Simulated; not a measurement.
# CaZrN2: one candidate of a structure search, part 2 of 2

Where does this trial cell of CaZrN2 go when cell and atoms are let free?

DFT PBE, scalar-relativistic, plane waves, PAW.

## (4) Spin check on a coarse mesh

File input.yaml:

```yaml
crystal:
  lattice:
    - [3.5713128879, 0.0, 0.0]
    - [-1.785656444, 3.0928476858, 0.0]
    - [0.0, 0.0, 6.2188676666]
  atoms:
    - { symbol: Ca, position: [0.0, 0.0, 0.9205590573] }
    - { symbol: Zr, position: [0.0, 0.0, 0.4738750051], spin: 1.0 }
    - { symbol: "N", position: [0.3333333333, 0.6666666667, 0.6418488988] }
    - { symbol: "N", position: [0.6666666667, 0.3333333333, 0.6418488988] }
basis:
  ecutwfc: 420
kpoints:
  mp_grid: { grid: [6, 6, 4] }
hamiltonian:
  xc: pbe
scf:
  occupations: { method: gaussian, width: 0.1 }
  lower_state_search: "off"
output:
  forces: true
  stress: true
  eigenvalues: true
  populations: true
magnetization:
  spin_polarized: true
```

Command:

```
> dft run input.yaml --threads 1 --pin off --max-ram 2560MiB --backend cpu --events-out ev --progress --plain --runs-dir out
```

Log, cut to the lines that bear on the results:

```text
[...]
SCF converged after 16 iterations
Magnetization: 0.0000 μB (16.0000 up, 16.0000 down)
Absolute magnetization: 0.0000 μB (∫|ρ↑−ρ↓|, with the PAW one-centre terms)
Spin contamination: 0.0000 ħ² per cell (⟨S²⟩ above its minimum at these occupations)
Per-site moments (μB) at R_I (Å): [(1.243594751729086e-6, 1.1111207226909183), (1.4693723420446017e-6, 0.9534578487169398), (-5.738462472751145e-7, 0.8505331135928228), (-5.738462472496932e-7, 0.8505331135928228)]
Free energy (F): -6767.541169 eV
[...]
E sigma→0 (E₀):  -6767.536026 eV
Entropy (-TS):   -0.010287 eV (-2.572 meV/atom)
Fermi energy:    9.672496 eV
[...]
--- Forces (eV/Å), atoms counted from 1 ---
  atom   1  Ca    -0.00000000     0.00000000    -0.00168019
  atom   2  Zr    -0.00000000     0.00000000     0.00083854
  atom   3  N      0.00000000    -0.00000000     0.00041986
  atom   4  N     -0.00000000     0.00000000     0.00041986
[...]
--- Stress (GPa, compression-positive) ---
       -0.165392       0.000000       0.000000
        0.000000      -0.165392      -0.000000
        0.000000      -0.000000       0.212322
  P = ⅓ Tr σ = -0.0395 GPa (-0.395 kbar)
--- Band table (eV; the first three rows and the last of 42) ---
  k-point 0 ↑: bands = ["-39.3788", "-31.4590", "-17.7293", "-17.2400", "-17.2400", "-12.5534", "-12.3401", "-12.3401", "-6.7413", "-0.4019", "3.9122", "4.1031", "4.1031", "7.3815", "8.2117", "8.2117", "9.6363", "9.8731", "12.6044", "12.6044", "13.8894"]
[...]
--- Löwdin populations: 4 sites ---
  site symbol       q [e]    m [muB]
     0     Ca      8.6694     0.0000
     1     Zr     11.4823     0.0000
     2      N      5.6534    -0.0000
     3      N      5.6534    -0.0000
  spilling = 0.016922 (of n_electrons = 32.000000)
```

Run time: 7.7 s. Hardware: 1 thread of Intel Xeon Platinum 8488C (Sapphire Rapids), shared host; peak memory 0.43 GiB.

Site by site:

| atom | Löwdin electrons |
| --- | --- |
| Ca1 | 8.67 |
| Zr2 | 11.48 |
| N3 | 5.65 |
| N4 | 5.65 |

The Löwdin counts miss 0.54 of the 32 electrons, which the atomic orbitals do not span, so they are no charges.

The same cell is solved with trial moments on Zr. The largest site moment that stays is 0.00 μB and the cell's total 0.00 μB. The workflow keeps spin only above 0.25 μB on a site, so the next run goes without spin.

## (5) Full relaxation

The end of the coarse run is made exact in the group found at a tolerance of 0.06 Å and reduced to its primitive cell.

File input.yaml:

```yaml
crystal:
  lattice:
    - [3.5713128879, 0.0, 0.0]
    - [-1.785656444, 3.0928476858, 0.0]
    - [0.0, 0.0, 6.2188676666]
  atoms:
    - { symbol: Ca, position: [0.0, 0.0, 0.9205590573] }
    - { symbol: Zr, position: [0.0, 0.0, 0.4738750051] }
    - { symbol: "N", position: [0.3333333333, 0.6666666667, 0.6418488988] }
    - { symbol: "N", position: [0.6666666667, 0.3333333333, 0.6418488988] }
basis:
  ecutwfc: 420
kpoints:
  mp_grid: { grid: [18, 18, 8] }
hamiltonian:
  xc: pbe
scf:
  occupations: { method: gaussian, width: 0.1 }
output:
  forces: true
  stress: true
  eigenvalues: true
relax:
  adjacent_minimum: "off"
  f_tol: 0.01
  max_steps: 80
  cell: { stress_tol: 0.05 }
```

Command:

```
> dft run input.yaml --threads 1 --pin off --max-ram 2560MiB --backend cpu --events-out ev --progress --plain --runs-dir out
```

Log:

```text
Warning: RAYON_NUM_THREADS=1 ignored (pool sized by the plan → 1); use --threads N
[... 10 set-up lines as earlier in the session ...]
Crystal: 4 atoms, lattice volume = 68.691 Å³
Basis set: ecut = 420 eV, 1299 PW (Γ), exchange–correlation on 48×48×90 points (8 copies of the dense FFT grid, shifted against one another)
Bands: 20, of which v1, the nominal top of the filled ones, is band 16 counted from 1 (15 counted from 0)
[... 1 set-up line as earlier in the session ...]
Space group: P6mm (ITA 183), of the structure as read, at distance tolerance 4.1e-5 Å
k-points: 185 of 2592 (time reversal used)
[... 10 set-up lines as earlier in the session ...]
SCF iter   1: F=—  HF=-6767.577401 eV  |F-HF|=—  |Δ(HF+E_count)|=         —  Δρ=6.56e-3  dr2=4.31e-2  ethr=1.77e-3  ⟨swp⟩=6.0  Hψ=20023  notcnv=0
preconditioner: auto → Kerker (q_TF=auto, 2.402 Å⁻¹)  [metal: Δε(μ)=0.005 eV  Ē_g=7.505 eV  σ=0.100 eV  W_gap=0.03  n_scr=22 (ndim 8)  ℏωp=17.9 eV  f_vac=0.000  D(μ)=1.44/eV (n_scr^D=2)]
SCF iter   2: F=—  HF=-6767.575454 eV  |F-HF|=—  |Δ(HF+E_count)|=   1.95e-3  Δρ=3.57e-3  dr2=1.17e-2  ethr=1.35e-4  ⟨swp⟩=1.0  Hψ=5182  notcnv=0
SCF iter   3: F=—  HF=-6767.575085 eV  |F-HF|=—  |Δ(HF+E_count)|=   3.69e-4  Δρ=1.25e-3  dr2=2.37e-3  ethr=3.65e-5  ⟨swp⟩=2.6  Hψ=6191  notcnv=0
SCF iter   4: F=—  HF=-6767.574819 eV  |F-HF|=—  |Δ(HF+E_count)|=   2.66e-4  Δρ=3.50e-4  dr2=3.55e-4  ethr=7.41e-6  ⟨swp⟩=2.1  Hψ=4763  notcnv=0
SCF iter   5: F=—  HF=-6767.574758 eV  |F-HF|=—  |Δ(HF+E_count)|=   6.10e-5  Δρ=1.33e-4  dr2=3.18e-5  ethr=1.11e-6  ⟨swp⟩=2.2  Hψ=4790  notcnv=0
SCF iter   6: F=—  HF=-6767.574756 eV  |F-HF|=—  |Δ(HF+E_count)|=   2.22e-6  Δρ=5.75e-5  dr2=6.81e-6  ethr=9.93e-8  ⟨swp⟩=1.9  Hψ=3949  notcnv=0
SCF iter   7: F=—  HF=-6767.574755 eV  |F-HF|=—  |Δ(HF+E_count)|=   5.88e-7  Δρ=1.33e-5  dr2=5.23e-7  ethr=2.13e-8  ⟨swp⟩=1.7  Hψ=3903  notcnv=0
SCF iter   8: F=-6767.574755 eV  HF=-6767.574755 eV  |F-HF|=1.57e-8  |Δ(HF+E_count)|=   6.51e-8  Δρ=2.85e-6  dr2=2.31e-8  ethr=3.13e-10  ⟨swp⟩=5.3  Hψ=15744  notcnv=0
SCF 1 converged in 8 iterations: F = -6767.574755 eV  dr2 = 2.31e-8
relax step   1: F+E_penalty+E_count = -6767.57475540 eV  Δ(F+E_penalty+E_count) = +0.000e0 eV  max|allowed force component| = 1.584e-1 eV/Å  Δτ_max = 0.0000 Å  P = -0.173 GPa  Ω = 68.691 Å³  (8 SCF iters, dr2 threshold 1.00e-7 eV, accepted)
Crystal: 4 atoms, lattice volume = 69.505 Å³
Basis set: ecut = 420 eV, 1323 PW (Γ), exchange–correlation on 48×48×90 points (8 copies of the dense FFT grid, shifted against one another)
[... 2 set-up lines as earlier in the session ...]
iter 1 solved again at ethr=1.29e-4 eV; its pass at ethr=3.10e-3 eV (dr2=4.14e-2 eV) is discarded
SCF iter   1: F=—  HF=-6767.574655 eV  |F-HF|=—  |Δ(HF+E_count)|=         —  Δρ=5.28e-3  dr2=4.14e-2  ethr=1.29e-4  ⟨swp⟩=1.1  Hψ=23619  notcnv=0
preconditioner: auto → Kerker (q_TF=auto, 2.397 Å⁻¹)  [metal: Δε(μ)=0.027 eV  Ē_g=7.557 eV  σ=0.100 eV  W_gap=0.15  n_scr=22 (ndim 8)  ℏωp=17.8 eV  f_vac=0.000  D(μ)=1.63/eV (n_scr^D=10)]
SCF iter   2: F=—  HF=-6767.570450 eV  |F-HF|=—  |Δ(HF+E_count)|=   4.21e-3  Δρ=2.50e-3  dr2=1.06e-2  ethr=1.29e-4  ⟨swp⟩=1.0  Hψ=3702  notcnv=0
SCF iter   3: F=—  HF=-6767.568660 eV  |F-HF|=—  |Δ(HF+E_count)|=   1.79e-3  Δρ=6.80e-4  dr2=1.51e-3  ethr=3.31e-5  ⟨swp⟩=1.4  Hψ=3974  notcnv=0
SCF iter   4: F=—  HF=-6767.568368 eV  |F-HF|=—  |Δ(HF+E_count)|=   2.92e-4  Δρ=2.31e-4  dr2=7.85e-5  ethr=4.72e-6  ⟨swp⟩=1.9  Hψ=4105  notcnv=0
SCF iter   5: F=—  HF=-6767.568357 eV  |F-HF|=—  |Δ(HF+E_count)|=   1.10e-5  Δρ=6.95e-5  dr2=6.78e-6  ethr=2.45e-7  ⟨swp⟩=2.2  Hψ=5502  notcnv=0
SCF iter   6: F=—  HF=-6767.568356 eV  |F-HF|=—  |Δ(HF+E_count)|=   1.75e-7  Δρ=2.01e-5  dr2=4.26e-7  ethr=2.12e-8  ⟨swp⟩=2.2  Hψ=5159  notcnv=0
SCF iter   7: F=-6767.568356 eV  HF=-6767.568356 eV  |F-HF|=2.73e-9  |Δ(HF+E_count)|=   4.40e-9  Δρ=6.64e-6  dr2=4.73e-8  ethr=1.25e-9  ⟨swp⟩=5.5  Hψ=15839  notcnv=0
SCF 2 converged in 7 iterations: F = -6767.568356 eV  dr2 = 4.73e-8
relax step   2: F+E_penalty+E_count = -6767.56835634 eV  Δ(F+E_penalty+E_count) = +6.399e-3 eV  max|allowed force component| = 2.361e-1 eV/Å  Δτ_max = 0.0581 Å  P = -0.202 GPa  Ω = 69.505 Å³  energy of the carried Pulay correction = -1.240e-3 eV  (7 SCF iters, dr2 threshold 4.00e-7 eV, rejected (line search))
Crystal: 4 atoms, lattice volume = 68.627 Å³
iter 1 solved again at ethr=1.55e-4 eV; its pass at ethr=3.10e-3 eV (dr2=4.95e-2 eV) is discarded
SCF iter   1: F=—  HF=-6767.588549 eV  |F-HF|=—  |Δ(HF+E_count)|=         —  Δρ=5.17e-3  dr2=5.25e-2  ethr=1.55e-4  ⟨swp⟩=1.0  Hψ=23034  notcnv=0
preconditioner: auto → Kerker (q_TF=auto, 2.403 Å⁻¹)  [metal: Δε(μ)=0.026 eV  Ē_g=7.456 eV  σ=0.100 eV  W_gap=0.15  n_scr=22 (ndim 8)  ℏωp=17.9 eV  f_vac=0.000  D(μ)=1.67/eV (n_scr^D=10)]
SCF iter   2: F=—  HF=-6767.583382 eV  |F-HF|=—  |Δ(HF+E_count)|=   5.17e-3  Δρ=1.86e-3  dr2=9.94e-3  ethr=1.55e-4  ⟨swp⟩=1.2  Hψ=3742  notcnv=0
SCF iter   3: F=—  HF=-6767.581814 eV  |F-HF|=—  |Δ(HF+E_count)|=   1.57e-3  Δρ=6.41e-4  dr2=1.69e-3  ethr=3.11e-5  ⟨swp⟩=1.1  Hψ=3725  notcnv=0
SCF iter   4: F=—  HF=-6767.581442 eV  |F-HF|=—  |Δ(HF+E_count)|=   3.72e-4  Δρ=2.33e-4  dr2=6.41e-5  ethr=5.28e-6  ⟨swp⟩=1.9  Hψ=4103  notcnv=0
SCF iter   5: F=—  HF=-6767.581426 eV  |F-HF|=—  |Δ(HF+E_count)|=   1.58e-5  Δρ=6.41e-5  dr2=5.11e-6  ethr=2.00e-7  ⟨swp⟩=2.1  Hψ=4919  notcnv=0
SCF iter   6: F=—  HF=-6767.581426 eV  |F-HF|=—  |Δ(HF+E_count)|=   1.14e-7  Δρ=1.77e-5  dr2=2.81e-7  ethr=1.60e-8  ⟨swp⟩=2.3  Hψ=4920  notcnv=0
SCF iter   7: F=—  HF=-6767.581425 eV  |F-HF|=—  |Δ(HF+E_count)|=   7.70e-7  Δρ=5.53e-6  dr2=2.81e-8  ethr=8.79e-10  ⟨swp⟩=2.0  Hψ=5429  notcnv=0
SCF iter   8: F=—  HF=-6767.581425 eV  |F-HF|=—  |Δ(HF+E_count)|=   2.58e-9  Δρ=1.35e-6  dr2=1.74e-9  ethr=8.78e-11  ⟨swp⟩=2.1  Hψ=5592  notcnv=0
SCF iter   9: F=—  HF=-6767.581425 eV  |F-HF|=—  |Δ(HF+E_count)|=  6.89e-10  Δρ=3.00e-7  dr2=8.17e-11  ethr=5.42e-12  ⟨swp⟩=2.6  Hψ=6074  notcnv=0
SCF iter  10: F=-6767.581425 eV  HF=-6767.581425 eV  |F-HF|=5.46e-12  |Δ(HF+E_count)|=  1.00e-11  Δρ=8.32e-8  dr2=1.14e-11  ethr=1.00e-12  ⟨swp⟩=4.2  Hψ=13217  notcnv=0
SCF 3 converged in 10 iterations: F = -6767.581425 eV  dr2 = 1.14e-11
relax step   3: F+E_penalty+E_count = -6767.58142547 eV  Δ(F+E_penalty+E_count) = -6.670e-3 eV  max|allowed force component| = 4.624e-2 eV/Å  Δτ_max = 0.0215 Å  P = -0.185 GPa  Ω = 68.627 Å³  energy of the carried Pulay correction = +9.823e-5 eV  (10 SCF iters, accepted)
[... 11 lines left out ...]
relax step   4: F+E_penalty+E_count = -6767.58225376 eV  Δ(F+E_penalty+E_count) = -8.283e-4 eV  max|allowed force component| = 1.023e-2 eV/Å  Δτ_max = 0.0060 Å  P = -0.093 GPa  Ω = 68.375 Å³  energy of the carried Pulay correction = +4.853e-4 eV  (6 SCF iters, dr2 threshold 1.83e-7 eV, accepted)
[... 12 lines left out ...]
relax step   5: F+E_penalty+E_count = -6767.58249102 eV  Δ(F+E_penalty+E_count) = -2.373e-4 eV  max|allowed force component| = 2.553e-2 eV/Å  Δτ_max = 0.0007 Å  P = +0.112 GPa  Ω = 68.224 Å³  energy of the carried Pulay correction = +7.171e-4 eV  (6 SCF iters, dr2 threshold 7.59e-8 eV, accepted)
[... 11 lines left out ...]
relax step   6: F+E_penalty+E_count = -6767.58243732 eV  Δ(F+E_penalty+E_count) = +5.370e-5 eV  max|allowed force component| = 1.053e-3 eV/Å  Δτ_max = 0.0007 Å  P = -0.008 GPa  Ω = 68.281 Å³  energy of the carried Pulay correction = +6.291e-4 eV  (6 SCF iters, dr2 threshold 5.34e-8 eV, accepted)
[... 18 lines left out ...]
relax step   7: F+E_penalty+E_count = -6767.58198732 eV  Δ(F+E_penalty+E_count) = +4.500e-4 eV  max|allowed force component| = 1.039e-3 eV/Å  Δτ_max = 0.0000 Å  P = -0.019 GPa  Ω = 68.281 Å³  stress off target by 5.27e-2 GPa  SCF on the basis re-selected at this cell (its energy is not comparable with the rows above)  (9 SCF iters)
[... 12 lines left out ...]
relax step   8: F+E_penalty+E_count = -6767.58199682 eV  Δ(F+E_penalty+E_count) = -9.497e-6 eV  max|allowed force component| = 5.589e-4 eV/Å  Δτ_max = 0.0001 Å  P = +0.003 GPa  Ω = 68.275 Å³  energy of the carried Pulay correction = +1.906e-6 eV  (6 SCF iters, dr2 threshold 6.94e-9 eV, accepted)
iter 1 solved again at ethr=5.18e-6 eV; its pass at ethr=3.10e-3 eV (dr2=1.66e-3 eV) is discarded
SCF iter   1: F=—  HF=-6767.582002 eV  |F-HF|=—  |Δ(HF+E_count)|=         —  Δρ=3.43e-6  dr2=4.37e-9  ethr=5.18e-6  ⟨swp⟩=2.1  Hψ=28132  notcnv=0
eigensolver tolerance schedule: the retry pair's looser diagonalisation over-reported the residual by 379504.86 of it (diagonalisation noise at an unbounded share of the residual, at the tolerance the schedule requests for it); recorded, not acted on — ethr = c·dr2/N_el stays at c = 1.0e-1
preconditioner: auto → Kerker (q_TF=auto, 2.405 Å⁻¹)  [metal: Δε(μ)=0.048 eV  Ē_g=7.528 eV  σ=0.100 eV  W_gap=0.26  n_scr=22 (ndim 8)  ℏωp=18.0 eV  f_vac=0.000  D(μ)=1.46/eV (n_scr^D=2)]
SCF iter   2: F=—  HF=-6767.582002 eV  |F-HF|=—  |Δ(HF+E_count)|=   5.22e-7  Δρ=1.67e-6  dr2=1.12e-9  ethr=1.37e-11  ⟨swp⟩=4.0  Hψ=10424  notcnv=0
SCF iter   3: F=—  HF=-6767.582002 eV  |F-HF|=—  |Δ(HF+E_count)|=  6.37e-11  Δρ=1.14e-6  dr2=5.14e-10  ethr=3.51e-12  ⟨swp⟩=1.0  Hψ=3700  notcnv=0
SCF iter   4: F=—  HF=-6767.582002 eV  |F-HF|=—  |Δ(HF+E_count)|=  1.58e-10  Δρ=3.20e-7  dr2=7.23e-11  ethr=1.61e-12  ⟨swp⟩=2.7  Hψ=6397  notcnv=0
iter 5 did not close the SCF: its close was put off for the readings that it lacked (scf_convergence_deferred on its scf_iter line)
SCF iter   5: F=-6767.582002 eV  HF=-6767.582002 eV  |F-HF|=1.00e-11  |Δ(HF+E_count)|=  9.09e-12  Δρ=1.67e-7  dr2=2.22e-11  ethr=1.00e-12  ⟨swp⟩=1.0  Hψ=3700  notcnv=0
iter 6 did not close the SCF: its close was put off for the readings that it lacked (scf_convergence_deferred on its scf_iter line)
SCF iter   6: F=-6767.582002 eV  HF=-6767.582002 eV  |F-HF|=4.55e-12  |Δ(HF+E_count)|=  9.09e-13  Δρ=1.24e-7  dr2=9.83e-12  ethr=1.00e-12  ⟨swp⟩=1.0  Hψ=3700  notcnv=0
iter 7 did not close the SCF: its close was put off for the readings that it lacked (scf_convergence_deferred on its scf_iter line)
SCF iter   7: F=-6767.582002 eV  HF=-6767.582002 eV  |F-HF|=2.73e-12  |Δ(HF+E_count)|=  9.09e-13  Δρ=6.71e-8  dr2=2.33e-12  ethr=1.00e-12  ⟨swp⟩=1.0  Hψ=3700  notcnv=0
iter 8 did not close the SCF: its close was put off for the readings that it lacked (scf_convergence_deferred on its scf_iter line)
SCF iter   8: F=-6767.582002 eV  HF=-6767.582002 eV  |F-HF|=0.00e0  |Δ(HF+E_count)|=  2.73e-12  Δρ=3.54e-8  dr2=6.69e-13  ethr=1.00e-12  ⟨swp⟩=1.0  Hψ=3700  notcnv=0
SCF iter   9: F=-6767.582002 eV  HF=-6767.582002 eV  |F-HF|=0.00e0  |Δ(HF+E_count)|=  9.09e-13  Δρ=1.54e-8  dr2=1.32e-13  ethr=1.00e-12  ⟨swp⟩=1.1  Hψ=8174  notcnv=0
SCF 9 converged in 9 iterations: F = -6767.582002 eV  dr2 = 1.32e-13
relax step   9: F+E_penalty+E_count = -6767.58200154 eV  Δ(F+E_penalty+E_count) = -4.729e-6 eV  max|allowed force component| = 5.645e-4 eV/Å  Δτ_max = 0.0000 Å  P = +0.003 GPa  Ω = 68.275 Å³  stress off target by 4.47e-3 GPa  SCF on the basis re-selected at this cell (its energy is not comparable with the rows above)  (9 SCF iters)
basis re-selected at this cell: Δ(F+E_penalty+E_count) = -4.729e-6 eV, ΔP = +0.000 GPa vs the last step (what re-selecting the basis moved, of the pressure what is left beyond the Pulay correction that the steps carried, after the strain that the cell walked since its last selection, with what the two solves' SCF thresholds leave and, on support functions, any second-order correction that the steps lacked; it is no measure of the basis error at this ecutwfc). This SCF's stress stands 4.47e-3 GPa from its target on what of the cell is left free (relax.cell.stress_tol is 5.00e-2 GPa) and its largest allowed force component is 5.64e-4 eV/Å (relax.f_tol is 1.00e-2 eV/Å): within both
SCF converged after 9 iterations
Free energy (F): -6767.582002 eV
Harris-Foulkes:  -6767.582002 eV  (|F-HF|=0.00e0)
Internal energy: -6767.574712 eV  (E = F + TS)
E sigma→0 (E₀):  -6767.578357 eV
Entropy (-TS):   -0.007290 eV (-1.822 meV/atom)
Fermi energy:    9.855044 eV
--- Per-component energies (eV) ---
  E_band       = -254.477523
  E_kinetic    = 866.062280
  E_local      = -2397.015377  (includes V_loc(G=0)·N_el)
  E_nonlocal   = 235.849548
  E_hartree    = 867.627235
  E_xc         = -418.665957
  E_vxc        = -514.389745  (∫ρ·V_xc dr)
  E_paw        = -4064.489473  (= ΣΔE_a)
  E_vpaw       = -180.238909  (= ΣTr[D̂ρ^β])
  E_aug_tail   = 0.000194  (compensation charges beyond the density's cutoff)
  E_ewald      = -1856.943163
  E_smearing   = -0.007290  (= −TS)
  E_closure    = -0.000000  (closes the sum)
  Σ components = -6767.582002   (vs F -6767.582002, Δ=0.00e0)
--- Forces (eV/Å), atoms counted from 1 ---
  atom   1  Ca    -0.00000000     0.00000000    -0.00056446
  atom   2  Zr    -0.00000000    -0.00000000    -0.00046329
  atom   3  N      0.00000000    -0.00000000     0.00051388
  atom   4  N     -0.00000000     0.00000000     0.00051388
  max |Σ_I F_I| component: 3.21e-9 eV/Å
--- Stress (GPa, compression-positive) ---
        0.004473       0.000000      -0.000000
        0.000000       0.004473      -0.000000
       -0.000000      -0.000000       0.001156
  P = ⅓ Tr σ = 0.0034 GPa (0.034 kbar)
--- Band table (eV; the first three rows and the last of 185) ---
  k-point 0: bands = ["-39.3482", "-31.2587", "-17.6850", "-17.2024", "-17.2024", "-12.3773", "-12.1356", "-12.1356", "-6.6791", "-0.2086", "3.9711", "4.2349", "4.2349", "7.4119", "8.3130", "8.3130", "9.7674", "9.9520", "12.6043", "12.6043"]
  k-point 1: bands = ["-39.3482", "-31.2588", "-17.6830", "-17.2024", "-17.2024", "-12.3825", "-12.1356", "-12.1356", "-6.6765", "-0.2085", "3.9439", "4.2353", "4.2353", "7.5039", "8.3215", "8.3215", "9.7656", "10.0133", "12.5729", "12.5729"]
  k-point 2: bands = ["-39.3482", "-31.2589", "-17.6780", "-17.2023", "-17.2023", "-12.3949", "-12.1358", "-12.1358", "-6.6703", "-0.2084", "3.8818", "4.2363", "4.2363", "7.7343", "8.3425", "8.3425", "9.7631", "10.1744", "12.5037", "12.5037"]
  k-point 184: bands = ["-39.3131", "-31.2212", "-17.5596", "-17.4928", "-17.4928", "-12.3547", "-12.3547", "-12.3181", "-4.3680", "-4.3680", "3.5766", "6.3241", "6.3241", "8.2233", "8.2233", "10.7114", "10.7114", "11.0285", "12.5038", "12.8851"]
--- Relaxed structure (7 steps of the walk, 6 accepted, 2 SCFs on fresh bases) ---
  F+E_penalty+E_count = -6767.58200154 eV   max|allowed force component| = 5.645e-4 eV/Å   (the final SCF, on the basis selected at the relaxed cell)
  cell:  # Å, volume = 68.2750 Å³
    - [3.5532268185402995, 2.8721315915183432e-11, -2.5397455976878698e-20]
    - [-1.776613409295023, 3.0771846902496987, -6.715774438568208e-21]
    - [-4.4225589508585654e-20, -3.903723483124907e-20, 6.24431745647184]
  atoms:
    - { symbol: Ca, position: [-1.1099589398618134e-19, 1.0359667448825085e-30, 0.9171142532771724] }
    - { symbol: Zr, position: [-7.003774575550952e-20, 6.536553569103362e-31, 0.47170135434893357] }
    - { symbol: N, position: [0.3333333333333333, 0.6666666666666669, 0.6446581261869471] }
    - { symbol: N, position: [0.6666666666666667, 0.33333333333333337, 0.6446581261869471] }
```

Wall time 3 min (1 thread of Intel Xeon Platinum 8488C (Sapphire Rapids), shared host); peak memory 0.62 GiB.

The steps of the relaxation:

| step | energy from step 1 (eV/cell) | largest force component (eV/Å) | pressure (GPa) | volume (Å³) |
| --- | --- | --- | --- | --- |
| 1 | 0.0000 | 0.1584 | -0.17 | 68.69 |
| 2 | 0.0064 | 0.2361 | -0.20 | 69.50 |
| 3 | -0.0067 | 0.0462 | -0.19 | 68.63 |
| 4 | -0.0075 | 0.0102 | -0.09 | 68.37 |
| 5 | -0.0077 | 0.0255 | 0.11 | 68.22 |
| 6 | -0.0077 | 0.0011 | -0.01 | 68.28 |
| 7 | -0.0072 | 0.0010 | -0.02 | 68.28 |
| 8 | -0.0072 | 0.0006 | 0.00 | 68.27 |
| 9 | -0.0072 | 0.0006 | 0.00 | 68.27 |

Step 1 is the start. Steps 7, 9 each repeat the geometry before them on a plane-wave basis chosen anew, so the energy can jump there without any move. Step 2 was tried and not accepted.

|  | before | after | change |
| --- | --- | --- | --- |
| a (Å) | 3.571 | 3.553 | -0.5 % |
| b (Å) | 3.571 | 3.553 | -0.5 % |
| c (Å) | 6.219 | 6.244 | +0.4 % |
| volume (Å³/atom) | 17.17 | 17.07 | -0.6 % |
| shortest distance (Å) | 2.062 | 2.051 | -0.5 % |
| space group (0.01 Å) | P6mm | P6mm | same |

Forces and stress were held to the start's 12 operations: a distortion of lower symmetry was not tested.

## (6) Summary of results

The summary covers parts 1 to 2. Changes of volume or cell count from the first structure of part 1.

| quantity | value |
| --- | --- |
| symmetry at the end (tolerance 0.05 Å) | space group P6mm (No. 183) |
| conventional cell | a = 3.553 Å, b = 3.553 Å, c = 6.244 Å, α = 90.00°, β = 90.00°, γ = 120.00° |
| volume | 17.07 Å³/atom |
| energy over the elements (uncorrected; H, N, O, F and Cl as molecules) | +0.29 eV/atom |
| gap on the mesh | none (metal) |

**Reading.** The space group P6mm (No. 183) is kept, and the volume per atom shrinks by 8.3 % from the first guess. The formation energy is positive, so the separate elements lie lower. No finished test with a distortion of lower symmetry is shown, so the end may be a saddle point. Other magnetic orders were not searched.
